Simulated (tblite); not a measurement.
# C4H10FNSi2: the cost of one run

Programs: tblite 0.8.0 and PySCF 2.14.0, with density-fitted response routines of our own. Each step states its level of theory. These are calculated values for one molecule in the gas phase, unless marked as measured. Atoms are numbered from 0 throughout.

### 1 Starting geometry

18 atoms, charge 0, multiplicity 1; geometry from: force field or distance geometry start.

Bonds of the start (Å): F0–Si1 1.69, Si1–N2 1.77, N2–C3 1.47, C3–Si4 1.86, Si4–C5 1.80, C5–C6 1.47, C6–C7 1.51, C5–N2 1.42, C7–C5 1.48, Si1–H8 1.48, Si1–H9 1.46, C3–H10 1.10, C3–H11 1.11, Si4–H12 1.46, Si4–H13 1.47, C6–H14 1.11, C6–H15 1.13, C7–H16 1.11, C7–H17 1.12.

### 2 Relaxing the molecule with GFN2-xTB

What the job is given:

```
{"job": {"kind": "relax", "xc": "GFN2-xTB", "basis": "xTB"}, "charge": 0, "multiplicity": 1}
F      2.236000     0.946700     1.400400
Si     2.162400     0.193000    -0.114100
N      0.523100     0.460400    -0.727500
C     -0.017700     1.688100    -0.133900
Si    -1.737300     1.007700     0.019100
C     -0.514800    -0.303500    -0.140100
C     -0.328100    -1.465200     0.739100
C     -0.949200    -1.632000    -0.629900
H      2.467000    -1.243900     0.074100
H      3.175500     0.698100    -1.035700
H      0.058300     2.568500    -0.795100
H      0.508200     1.896800     0.820700
H     -2.393600     1.135600     1.316800
H     -2.508500     1.403900    -1.162200
H      0.662300    -1.968700     0.817600
H     -0.988700    -1.524200     1.648300
H     -2.039700    -1.844300    -0.633900
H     -0.323900    -2.010700    -1.475400
```

Started as:

```bash
OMP_NUM_THREADS=1 python probes_run.py task.json out
```

One launch serves the whole session: the jobs run in the order shown.

**Question.** How long does this first job take on 1 thread of Arm Neoverse V1, shared host, and how much memory does it need?

About 1.4 s, with a peak of 0.18 GiB.
